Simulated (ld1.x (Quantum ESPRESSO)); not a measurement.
**Hg: generating and testing a TM potential**

Aim: build the potential from the settings below, then test how well it stands in for the atom: other configurations, scattering, ghost states and the plane-wave cutoff that it needs.

Program: ld1.x (Quantum ESPRESSO) 7.5. Reference atom: PBE, scalar-relativistic, spherical and spin-unpolarised. All values are calculated.

## (1) Settings

The settings as typed:

```
element                 : mercury (Hg, Z = 80)
type                    : norm-conserving Troullier–Martins (Kleinman–Bylander form)
frozen core             : [Xe] 4f14
valence charge          : 12
reference configuration : 5d10 6s2 6p0
partial waves           : 6s (bound): rc 1.94 bohr; 5d (bound): rc 1.20 bohr; 6p (bound, empty): rc 3.60 bohr
local potential         : the p channel
core correction         : not asked for
```

The nodes and maxima of the atom's own shells, from an earlier all-electron run, set the scale for the radii.

All-electron outer shells of the reference configuration (PBE, scalar-relativistic, ld1.x):

| shell | level (eV) | outermost node (bohr) | outermost maximum (bohr) |
| --- | --- | --- | --- |
| 4f | -95.89 | – | 0.37 |
| 5p | -66.52 | 0.51 | 0.93 |
| 5d | -9.86 | 0.55 | 1.17 |
| 6s | -6.82 | 1.08 | 2.21 |
| 6p | -1.05 | 1.28 | 3.34 |

## (2) Generating the potential

File Hg.in:

```
 &input
   title='Hg', zed=80., rel=1, dft='PBE', iswitch=3,
   config='[Xe] 4f14 5d10 6s2 6p0',
   nld=3, rlderiv=3.90, eminld=-3.0, emaxld=5.0, deld=0.02
 /
 &inputp
   pseudotype=2, tm=.true., lloc=1,
   nlcc=.false.,
   file_pseudopw='Hg.UPF', file_wfcaegen='ae.wfc', file_wfcncgen='nc.wfc', file_beta='beta', file_chi='chi'
 /
3
6S  1  0   2.00   0.00  1.94  1.94  0.0
5D  3  2  10.00   0.00  1.20  1.20  0.0
6P  2  1   0.00   0.00  3.60  3.60  0.0
 &test
   configts(1)='5d10 6s2 6p0'
 /
```

The run is started by

```bash
$ ld1.x < Hg.in > Hg.out
```

The output, Hg.out (without the banner and most projector matrices):

```text
     Program LD1 v.7.5
     --------------------------- All-electron run ----------------------------

     Hg
     scalar relativistic calculation

     atomic number is 80.00
     dft =PBE   lsd =0 sic =0 latt =0  beta=0.20 tr2=1.0E-14
     Exchange-correlation= PBE
                           (   1   4   3   4   0   0   0)
     mesh =1279 r(mesh) =  98.78773 a.u. xmin = -7.00 dx = 0.01250
     1 Ry =  13.60569312 eV, c = 137.03599908

     n l     nl                  e(Ry)          e(Ha)          e(eV)
     1 0     1S 1( 2.00)     -6114.2189     -3057.1094    -83188.1858
     2 0     2S 1( 2.00)     -1083.6157      -541.8078    -14743.3425
     2 1     2P 1( 6.00)      -934.2430      -467.1215    -12711.0234
     3 0     3S 1( 2.00)      -257.1447      -128.5723     -3498.6314
     3 1     3P 1( 6.00)      -213.9981      -106.9990     -2911.5919
     4 0     4S 1( 2.00)       -56.5392       -28.2696      -769.2548
     4 1     4P 1( 6.00)       -42.3970       -21.1985      -576.8407
     3 2     3D 1(10.00)      -168.6586       -84.3293     -2294.7168
     5 0     5S 1( 2.00)        -8.6862        -4.3431      -118.1816
     5 1     5P 1( 6.00)        -4.8888        -2.4444       -66.5152
     4 2     4D 1(10.00)       -25.6322       -12.8161      -348.7442
     4 3     4F 1(14.00)        -7.0476        -3.5238       -95.8877
     5 2     5D 1(10.00)        -0.7247        -0.3624        -9.8601
     6 0     6S 1( 2.00)        -0.5010        -0.2505        -6.8165
     6 1     6P 1( 0.00)        -0.0769        -0.0384        -1.0459

     final scf error:  8.0E-15 reached in  36 iterations

     Etot =  -39245.432733 Ry,  -19622.716367 Ha, -533961.314250 eV

     Ekin =   44069.436886 Ry,   22034.718443 Ha,  599595.234369 eV
     Encl =  -97785.010459 Ry,  -48892.505229 Ha,-1330432.844334 eV
     Eh   =   15210.777881 Ry,    7605.388940 Ha,  206953.176010 eV
     Exc  =    -740.637041 Ry,    -370.318520 Ha,  -10076.880295 eV

     normalization and overlap integrals

     s(1S/1S) =  1.000000  <r> =   0.0166  <r2> =    0.0004  r(max) =   0.0102
     s(2S/2S) =  1.000000  <r> =   0.0699  <r2> =    0.0058  r(max) =   0.0589
     s(2P/2P) =  1.000000  <r> =   0.0633  <r2> =    0.0049  r(max) =   0.0488
     s(3S/3S) =  1.000000  <r> =   0.1806  <r2> =    0.0373  r(max) =   0.1662
     s(3P/3P) =  1.000000  <r> =   0.1821  <r2> =    0.0385  r(max) =   0.1662
     s(4S/4S) =  1.000000  <r> =   0.3992  <r2> =    0.1798  r(max) =   0.3746
     s(4P/4P) =  1.000000  <r> =   0.4254  <r2> =    0.2057  r(max) =   0.3938
     s(3D/3D) =  1.000000  <r> =   0.1650  <r2> =    0.0319  r(max) =   0.1361
     s(5S/5S) =  1.000000  <r> =   0.9014  <r2> =    0.9114  r(max) =   0.8232
     s(5P/5P) =  1.000000  <r> =   1.0396  <r2> =    1.2223  r(max) =   0.9328
     s(4D/4D) =  1.000000  <r> =   0.4489  <r2> =    0.2327  r(max) =   0.4037
     s(4F/4F) =  1.000000  <r> =   0.4825  <r2> =    0.2810  r(max) =   0.3653
     s(5D/5D) =  1.000000  <r> =   1.4992  <r2> =    2.6878  r(max) =   1.1682
     s(6S/6S) =  1.000000  <r> =   2.6974  <r2> =    8.3850  r(max) =   2.2100
     s(6P/6P) =  1.000000  <r> =   4.5917  <r2> =   25.5296  r(max) =   3.3383

     ------------------------ End of All-electron run ------------------------

     --------------------- Generating NC pseudopotential ---------------------

      Generating local pot.: lloc=1, matching radius rcloc =   3.6000

      Wfc   6S  rcut= 1.950  Using Troullier-Martins method

      Wfc   5D  rcut= 1.213  Using Troullier-Martins method

     ------------------- End of pseudopotential generation -------------------

     [... the all-electron block is printed once more ...]


     Computing logarithmic derivative in   3.90299
     Computing logarithmic derivative in   3.90299
     Computing the partial wave expansion
     R is outside the sphere for l=    0 j= 0.00
       no projector for channel:   1
     R is outside the sphere for l=    2 j= 0.00

     ---------------------- Testing the pseudopotential ----------------------

     Hg
     scalar relativistic calculation

     atomic number is 80.00   valence charge is 12.00
     dft =PBE   lsd =0 sic =0 latt =0  beta=0.20 tr2=1.0E-14
     mesh =1279 r(mesh) =  98.78773 xmin = -7.00 dx = 0.01250

     n l     nl             e AE (Ry)        e PS (Ry)    De AE-PS (Ry)
     3 2     5D   1(10.00)       -0.72470       -0.72468       -0.00002
     1 0     6S   1( 2.00)       -0.50100       -0.50100        0.00000
     2 1     6P   1( 0.00)       -0.07687       -0.07688        0.00000

     eps = 3.9E-17  iter = 11

     Etot =  -39245.432733 Ry,  -19622.716367 Ha, -533961.314250 eV
     Etotps =   -82.555543 Ry,     -41.277772 Ha,   -1123.225389 eV

     Ekin =      56.016075 Ry,      28.008037 Ha,     762.137524 eV
     Encl =    -148.075860 Ry,     -74.037930 Ha,   -2014.674716 eV
     Ehrt =      77.836951 Ry,      38.918476 Ha,    1059.025669 eV
     Ecxc =     -11.840953 Ry,      -5.920476 Ha,    -161.104370 eV
     Epseu=     -56.491756 Ry,     -28.245878 Ha,    -768.609496 eV

     ---------------------- End of pseudopotential test ----------------------
```

Wall time 1.5 s (1 thread of Neoverse-V2, shared host). This counts the later configuration tests of the new file too.

All-electron and pseudo partial waves u(r) = r·R(r), from the program's wave files:

| r (bohr) | 6s AE | 6s PS | 5d AE | 5d PS |
| --- | --- | --- | --- | --- |
| 0.180 | -0.0651 | 0.0233 | 0.0474 | 0.0154 |
| 0.360 | 0.1778 | 0.0494 | -0.4335 | 0.1111 |
| 0.540 | -0.1694 | 0.0814 | -0.0218 | 0.3137 |
| 0.720 | -0.3238 | 0.1228 | 0.4770 | 0.5723 |
| 0.900 | -0.2164 | 0.1779 | 0.7774 | 0.7885 |
| 1.080 | 0.0027 | 0.2503 | 0.8924 | 0.8925 |
| 1.260 | 0.2264 | 0.3411 | 0.8915 | 0.8915 |
| 1.440 | 0.4089 | 0.4446 | 0.8315 | 0.8315 |
| 1.620 | 0.5400 | 0.5455 | 0.7471 | 0.7471 |
| 1.800 | 0.6239 | 0.6240 | 0.6571 | 0.6571 |
| 1.980 | 0.6697 | 0.6697 | 0.5707 | 0.5707 |
| 2.160 | 0.6865 | 0.6865 | 0.4919 | 0.4919 |
| 2.340 | 0.6820 | 0.6820 | 0.4220 | 0.4220 |
| 2.520 | 0.6627 | 0.6627 | 0.3609 | 0.3609 |
| 2.700 | 0.6334 | 0.6334 | 0.3080 | 0.3080 |
| 2.880 | 0.5978 | 0.5978 | 0.2626 | 0.2626 |
| 3.060 | 0.5586 | 0.5586 | 0.2237 | 0.2237 |
| 3.240 | 0.5179 | 0.5179 | 0.1905 | 0.1905 |
| 3.420 | 0.4771 | 0.4771 | 0.1622 | 0.1622 |
| 3.600 | 0.4373 | 0.4373 | 0.1381 | 0.1381 |
| 3.780 | 0.3991 | 0.3991 | 0.1176 | 0.1176 |
| 3.960 | 0.3630 | 0.3630 | 0.1002 | 0.1002 |
| 4.140 | 0.3292 | 0.3292 | 0.0854 | 0.0854 |
| 4.320 | 0.2977 | 0.2977 | 0.0728 | 0.0728 |
| 4.500 | 0.2687 | 0.2687 | 0.0621 | 0.0621 |
| 4.680 | 0.2420 | 0.2420 | 0.0530 | 0.0530 |

## (3) Configuration tests

File Hg.test.in:

```
 &input
   title='Hg', zed=80., rel=1, dft='PBE', iswitch=2,
   config='[Xe] 4f14 5d10 6s2 6p0'
 /
 &test
   file_pseudo='Hg.UPF', nconf=8,
   configts(1)='5d10 6s2 6p0',
   configts(2)='5d10 6s1 6p0',
   configts(3)='5d10 6s0 6p0',
   configts(4)='5d9 6s0 6p0',
   configts(5)='5d10 6s1.5 6p0',
   configts(6)='5d9 6s2 6p0',
   configts(7)='5d8 6s0 6p0',
   configts(8)='5d10 6s0 6p1'
 /
```

The run is started by

```bash
$ ld1.x < Hg.test.in > Hg.test.out
```

Hg.test.out, the pseudopotential blocks, each with the warnings that came before it:

```text
     ---------------------- Testing the pseudopotential ----------------------

     Hg
     scalar relativistic calculation

     atomic number is 80.00   valence charge is 12.00
     dft =PBE   lsd =0 sic =0 latt =0  beta=0.20 tr2=1.0E-14
     mesh =1279 r(mesh) =  98.78773 xmin = -7.00 dx = 0.01250

     n l     nl             e AE (Ry)        e PS (Ry)    De AE-PS (Ry)
     3 2     5D   1(10.00)       -0.72470       -0.72468       -0.00002
     1 0     6S   1( 2.00)       -0.50100       -0.50100        0.00000
     2 1     6P   1( 0.00)       -0.07687       -0.07688        0.00000

     eps = 6.5E-15  iter =  9

     Etot =  -39245.432733 Ry,  -19622.716367 Ha, -533961.314251 eV
     Etotps =   -82.555543 Ry,     -41.277772 Ha,   -1123.225388 eV

     Ekin =      56.016075 Ry,      28.008037 Ha,     762.137524 eV
     Encl =    -148.075860 Ry,     -74.037930 Ha,   -2014.674715 eV
     Ehrt =      77.836951 Ry,      38.918475 Ha,    1059.025669 eV
     Ecxc =     -11.840953 Ry,      -5.920476 Ha,    -161.104370 eV
     Epseu=     -56.491756 Ry,     -28.245878 Ha,    -768.609496 eV

     ---------------------- End of pseudopotential test ----------------------

     ---------------------- Testing the pseudopotential ----------------------

     Hg
     [...]
     n l     nl             e AE (Ry)        e PS (Ry)    De AE-PS (Ry)
     3 2     5D   1(10.00)       -1.38485       -1.38323       -0.00162
     1 0     6S   1( 1.00)       -1.08135       -1.08109       -0.00026
     2 1     6P   1( 0.00)       -0.54743       -0.54828        0.00086

     eps = 1.8E-15  iter = 21

     Etot =  -39244.647215 Ry,  -19622.323607 Ha, -533950.626722 eV
     Etotps =   -81.769947 Ry,     -40.884974 Ha,   -1112.536808 eV
     dEtot_ae =       0.785519 Ry
     dEtot_ps =       0.785596 Ry,   Delta E=      -0.000077 Ry

     [...]
     ---------------------- End of pseudopotential test ----------------------

     Warning: n=3, l=2 expected 0 nodes, found 1
     ---------------------- Testing the pseudopotential ----------------------

     Hg
     [...]
     n l     nl             e AE (Ry)        e PS (Ry)    De AE-PS (Ry)
     3 2     5D   1(10.00)       -2.11540       -2.11683        0.00143
     1 0     6S   1( 0.00)       -1.71684       -1.71851        0.00167
     2 1     6P   1( 0.00)       -1.09195       -1.09707        0.00512  !

     eps = 2.0E-15  iter =  9

     Etot =  -39243.252559 Ry,  -19621.626280 Ha, -533931.651472 eV
     Etotps =   -80.374406 Ry,     -40.187203 Ha,   -1093.549498 eV
     dEtot_ae =       2.180174 Ry
     dEtot_ps =       2.181138 Ry,   Delta E=      -0.000964 Ry

     [...]
     ---------------------- End of pseudopotential test ----------------------

     ---------------------- Testing the pseudopotential ----------------------

     Hg
     [...]
     n l     nl             e AE (Ry)        e PS (Ry)    De AE-PS (Ry)
     3 2     5D   1( 9.00)       -3.12207       -3.14867        0.02660  !
     1 0     6S   1( 0.00)       -2.51028       -2.52775        0.01746  !
     2 1     6P   1( 0.00)       -1.77067       -1.79061        0.01994  !

     eps = 4.6E-17  iter =  9

     Etot =  -39240.641436 Ry,  -19620.320718 Ha, -533896.125329 eV
     Etotps =   -77.749027 Ry,     -38.874513 Ha,   -1057.829401 eV
     dEtot_ae =       4.791297 Ry
     dEtot_ps =       4.806516 Ry,   Delta E=      -0.015219 Ry

     [...]
     ---------------------- End of pseudopotential test ----------------------

     ---------------------- Testing the pseudopotential ----------------------

     Hg
     [...]
     n l     nl             e AE (Ry)        e PS (Ry)    De AE-PS (Ry)
     3 2     5D   1(10.00)       -1.04467       -1.04353       -0.00113
     1 0     6S   1( 1.50)       -0.78314       -0.78289       -0.00025
     2 1     6P   1( 0.00)       -0.29976       -0.29993        0.00017

     eps = 1.6E-15  iter = 20

     Etot =  -39245.112551 Ry,  -19622.556276 Ha, -533956.957948 eV
     Etotps =   -82.235315 Ry,     -41.117657 Ha,   -1118.868459 eV
     dEtot_ae =       0.320182 Ry
     dEtot_ps =       0.320228 Ry,   Delta E=      -0.000046 Ry

     [...]
     ---------------------- End of pseudopotential test ----------------------

     ---------------------- Testing the pseudopotential ----------------------

     Hg
     [...]
     n l     nl             e AE (Ry)        e PS (Ry)    De AE-PS (Ry)
     3 2     5D   1( 9.00)       -1.57662       -1.58343        0.00681  !
     1 0     6S   1( 2.00)       -1.16965       -1.16827       -0.00138
     2 1     6P   1( 0.00)       -0.59671       -0.59591       -0.00080

     eps = 2.8E-15  iter = 19

     Etot =  -39244.292394 Ry,  -19622.146197 Ha, -533945.799144 eV
     Etotps =   -81.411192 Ry,     -40.705596 Ha,   -1107.655690 eV
     dEtot_ae =       1.140339 Ry
     dEtot_ps =       1.144352 Ry,   Delta E=      -0.004012 Ry

     [...]
     ---------------------- End of pseudopotential test ----------------------

     Warning: n=1, l=0 expected 0 nodes, found 1
     ---------------------- Testing the pseudopotential ----------------------

     Hg
     [...]
     n l     nl             e AE (Ry)        e PS (Ry)    De AE-PS (Ry)
     3 2     5D   1( 8.00)       -4.20591       -4.25940        0.05349  !
     1 0     6S   1( 0.00)       -3.36327       -3.42302        0.05975  !
     2 1     6P   1( 0.00)       -2.51656       -2.56739        0.05083  !

     eps = 7.0E-17  iter =  9

     Etot =  -39236.984425 Ry,  -19618.492212 Ha, -533846.369154 eV
     Etotps =   -74.050808 Ry,     -37.025404 Ha,   -1007.512574 eV
     dEtot_ae =       8.448309 Ry
     dEtot_ps =       8.504735 Ry,   Delta E=      -0.056426 Ry

     [...]
     ---------------------- End of pseudopotential test ----------------------

     ---------------------- Testing the pseudopotential ----------------------

     Hg
     [...]
     n l     nl             e AE (Ry)        e PS (Ry)    De AE-PS (Ry)
     3 2     5D   1(10.00)       -1.51465       -1.51211       -0.00254
     1 0     6S   1( 0.00)       -1.17228       -1.17022       -0.00206
     2 1     6P   1( 1.00)       -0.61591       -0.61623        0.00031

     eps = 2.7E-15  iter = 14

     Etot =  -39244.102581 Ry,  -19622.051290 Ha, -533943.216602 eV
     Etotps =   -81.226916 Ry,     -40.613458 Ha,   -1105.148499 eV
     dEtot_ae =       1.330153 Ry
     dEtot_ps =       1.328627 Ry,   Delta E=       0.001526 Ry

     [...]
     ---------------------- End of pseudopotential test ----------------------
```

The tests as a table, with energies relative to 5d10 6s2 6p0. A star marks tests that logged a warning.

```tsv
valence configuration	charge	ΔE all-electron (eV)	error AE − PS (meV)
5d10 6s1 6p0	+1	10.688	-1.0
5d10 6s0 6p0 *	+2	29.663	-13
5d9 6s0 6p0	+3	65.189	-207
5d10 6s1.5 6p0	+0.5	4.356	-0.6
5d9 6s2 6p0	+1	15.515	-55
5d8 6s0 6p0 *	+4	114.945	-768
5d10 6s0 6p1	+1	18.098	+21
```

## (4) Logarithmic derivatives

Taken from the files of the generation run. The phase is arctan(r·u′/u) with u = r·R, unwrapped, with energies in Ry. A pole is an energy at which the radial function vanishes at the test radius. The pseudo phase is shifted by a multiple of π to meet the all-electron one at the reference energy. Levels narrower than the energy grid can be missing from the poles. The last column is the largest difference on the grid between −1 and +1 Ry.

```tsv
channel	radius (bohr)	reference (Ry)	poles AE	poles PS	window around the reference with phases within 0.05 rad (Ry)	largest difference near zero (rad)
s	3.90	-0.50	-0.25, 2.99	-0.26, 1.59, 4.12	below 0.5	0.486
p	3.90	-0.08	0.59, 4.09	0.57, 3.34	below 1.3	0.014
d	3.90	-0.72	-0.70, 1.96	-0.70, 2.27	below 0.4	0.246
```

Phases (rad) along the scan:

| E (Ry) | s AE | s PS | p AE | p PS |
| --- | --- | --- | --- | --- |
| -3.00 | 1.413 | 1.413 | 1.418 | 1.417 |
| -2.52 | 1.395 | 1.395 | 1.402 | 1.402 |
| -2.04 | 1.369 | 1.369 | 1.381 | 1.381 |
| -1.56 | 1.326 | 1.325 | 1.349 | 1.348 |
| -1.08 | 1.217 | 1.215 | 1.291 | 1.290 |
| -0.60 | -0.320 | -0.324 | 1.143 | 1.141 |
| -0.12 | -1.649 | -1.654 | -0.024 | -0.025 |
| 0.36 | -1.829 | -1.861 | -1.455 | -1.460 |
| 0.84 | -2.170 | -2.656 | -1.652 | -1.667 |
| 1.32 | -3.795 | -4.523 | -1.798 | -1.856 |
| 1.80 | -4.460 | -4.828 | -2.160 | -2.823 |
| 2.28 | -4.613 | -5.973 | -3.942 | -4.407 |
| 2.76 | -4.686 | -7.601 | -4.483 | -4.615 |
| 3.24 | -4.737 | -7.755 | -4.613 | -4.699 |
| 3.72 | -4.785 | -7.819 | -4.677 | -4.761 |
| 4.20 | -4.847 | -7.861 | -4.721 | -4.835 |
| 4.68 | -4.966 | -7.896 | -4.761 | -4.999 |

## (5) Cutoff and ghost test in a Bessel basis

This step uses the generator's waves and projectors in a separate script. Basis: spherical Bessel functions vanishing at 20 bohr, q² up to the cutoff; potential fixed at the reference.

All-electron valence levels (Ry): 6s -0.5010, 5d -0.7247, 6p -0.0769. The lowest levels of each channel (Ry) by cutoff; the last column sums, over occupied levels, occupation times the distance from the level at 400 Ry. A positive value at high cutoff is not a bound level.

| cutoff (Ry) | s #1 | d #1 | p #1 | f #1 | Σ f·Δε (mRy) |
| --- | --- | --- | --- | --- | --- |
| 8 | -0.4923 | 0.0650 | -0.0768 | 0.1155 | 7914.6 |
| 18 | -0.4982 | -0.3270 | -0.0769 | 0.1155 | 3983.1 |
| 30 | -0.5004 | -0.6743 | -0.0769 | 0.1155 | 505.3 |
| 50 | -0.5010 | -0.7229 | -0.0769 | 0.1155 | 17.9 |
| 70 | -0.5010 | -0.7240 | -0.0769 | 0.1155 | 7.4 |
| 90 | -0.5010 | -0.7246 | -0.0769 | 0.1155 | 0.7 |
| 110 | -0.5010 | -0.7247 | -0.0769 | 0.1155 | 0.2 |
| 400 | -0.5010 | -0.7247 | -0.0769 | 0.1155 | 0.0 |

The sum stays within 10 mRy from 70 Ry and within 1 mRy from 90 Ry. The sum leaves out empty levels, which can need more. Ghost test: no level below the all-electron spectrum of its channel (s, d, p, f tested).

## (6) Summary of results

| quantity | value |
| --- | --- |
| cutoffs for 10 and 1 mRy, occupied levels | 70 Ry and 90 Ry |
| bound ghosts | none found |
| largest test error (AE − PS) | -768 meV, for 5d8 6s0 6p0 (one of 2 tests with a warning) |
| largest phase difference near zero energy, channels read | 0.486 rad |

By total energies transferability is poor: the largest error is 768 meV on 114.9 eV, for 5d8 6s0 6p0. That test lies far up in energy; among those under 40 eV, nearer to bonding, the largest error is 55 meV. By its cutoff, 70 Ry for the looser tolerance, it is of middling hardness. The slowest occupied level is 5d: taken alone it needs 70 Ry to come within 1 mRy, against 25 Ry for 6s. No bound ghost shows below the valence levels. Near zero energy the largest phase difference among the channels read is 0.49 rad, in the s channel. The pseudo curves have a pole with no partner nearby in the atom's: s at 1.59 Ry. At positive energy that is a spurious or a displaced resonance. All of this concerns the isolated atom, not yet a solid.
